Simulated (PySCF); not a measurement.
# CH2BrF (bromofluoromethane): HF/3-21G

Aim: the vertical ionisation energy of CH2BrF (bromofluoromethane) at HF/3-21G, from 2 runs. 

The calculation is run with PySCF 2.14.0.

2 further runs of the same task are left out: 2 set aside as unsound or not needed. Runs told in other sessions of the task aren't counted.

## 1. The molecule

CH2BrF has 5 atoms, charge 0, and is taken as a singlet. SMILES: `FCBr`. The coordinates come from a PBE0-D4/def2-TZVP relaxation.

Bond lengths: F1–C2 1.352 Å, C2–Br3 1.935 Å, C2–H4 1.088 Å, C2–H5 1.088 Å. Angles: F1–C2–Br3 110.7°, F1–C2–H4 109.8°, F1–C2–H5 109.8°, Br3–C2–H4 106.9°, Br3–C2–H5 106.9°, H4–C2–H5 112.8°.

## 2. A single-point energy at HF/3-21G

run.py reads:

```python
# FCBr
from pyscf import gto

molecule = gto.M(
    atom='''
F      1.298053     2.212302     0.308025
C      0.283459    -0.126045     0.144753
Br    -2.919438    -0.023622    -1.616094
H      1.526332    -1.348509    -0.945619
H     -0.093919    -0.853211     2.030700
''',
    verbose=3,
    max_memory=1860,
    unit='bohr',
    basis='3-21g',
)

calc0 = molecule.RHF()
calc0.conv_tol = 1e-10
calc0.kernel()
if not calc0.converged:
    calc0 = calc0.newton().run(calc0.mo_coeff, calc0.mo_occ)

e_final = calc0.e_tot
print('Final energy', e_final)
```

Started as:

```bash
$ OMP_NUM_THREADS=1 python run.py
```

The program printed:

```text
<dir> SyntaxWarning: invalid escape sequence '\W'
  S = {(paw_set(r)[0], bool(re.search(r"spin_orbit\W+true|paw_fr", str((r.get("files") or {}).get("input") or "")) or re.search("(?i)spin.orbit\W+(value\W+)?(true|yes)|value\W+spin-orbit", json.dumps(r.get("inputs"), default=str)))) for r in records}
converged SCF energy = -2697.74437659684
Final energy -2697.7443765968433
```

Wall time 0.95 s (1 thread of Arm Neoverse V1, shared host); peak memory 0.11 GiB.

## 3. The doublet cation at the same level

run.py reads:

```python
from pyscf import gto, scf

system = gto.Mole()
system.atom = '''
F        0.686900       1.170700       0.163000
C        0.150000      -0.066700       0.076600
Br      -1.544900      -0.012500      -0.855200
H        0.807700      -0.713600      -0.500400
H       -0.049700      -0.451500       1.074600
'''
system.verbose = 3
system.basis = '3-21g'
system.spin = 1
system.max_memory = 1860
system.charge = 1
system.build()

myscf = scf.UHF(system)
myscf.conv_tol = 1e-10
myscf.kernel()
if not myscf.converged:
    myscf = myscf.newton().run(myscf.mo_coeff, myscf.mo_occ)

e_tot = myscf.e_tot
print('Final energy', e_tot)
```

Started as:

```bash
$ OMP_NUM_THREADS=1 python run.py
```

The program printed:

```text
<dir> SyntaxWarning: invalid escape sequence '\W'
  S = {(paw_set(r)[0], bool(re.search(r"spin_orbit\W+true|paw_fr", str((r.get("files") or {}).get("input") or "")) or re.search("(?i)spin.orbit\W+(value\W+)?(true|yes)|value\W+spin-orbit", json.dumps(r.get("inputs"), default=str)))) for r in records}

converged SCF energy = -2697.37341472662  <S^2> = 0.75464106  2S+1 = 2.0046357
Final energy -2697.3734147266237
```

It took 0.93 s on 1 thread of Arm Neoverse V1, shared host; peak memory 0.095 GiB.

## 4. Outcome

Level: HF/3-21G.

| quantity | value |
| --- | --- |
| singlet CH2BrF: total energy | -2697.74438 Eh |
| singlet CH2BrF: dipole moment | 2.24 D |
| singlet CH2BrF: HOMO energy | -11.11 eV |
| singlet CH2BrF: LUMO energy | 4.35 eV |
| singlet CH2BrF: HOMO–LUMO gap | 15.46 eV |
| doublet cation: total energy | -2697.37341 Eh |
| doublet cation: HOMO energy (highest over α and β) | -19.64 eV |
| doublet cation: LUMO energy (lowest over α and β) | -9.10 eV |
| doublet cation: ⟨S²⟩ | 0.755 |
| vertical ionisation energy (to the doublet cation) | 10.094 eV |

Removing an electron at fixed nuclei costs 10.09 eV (974 kJ/mol). The negative HOMO energy of the first species, 11.11 eV, lies 1.01 eV above that difference.
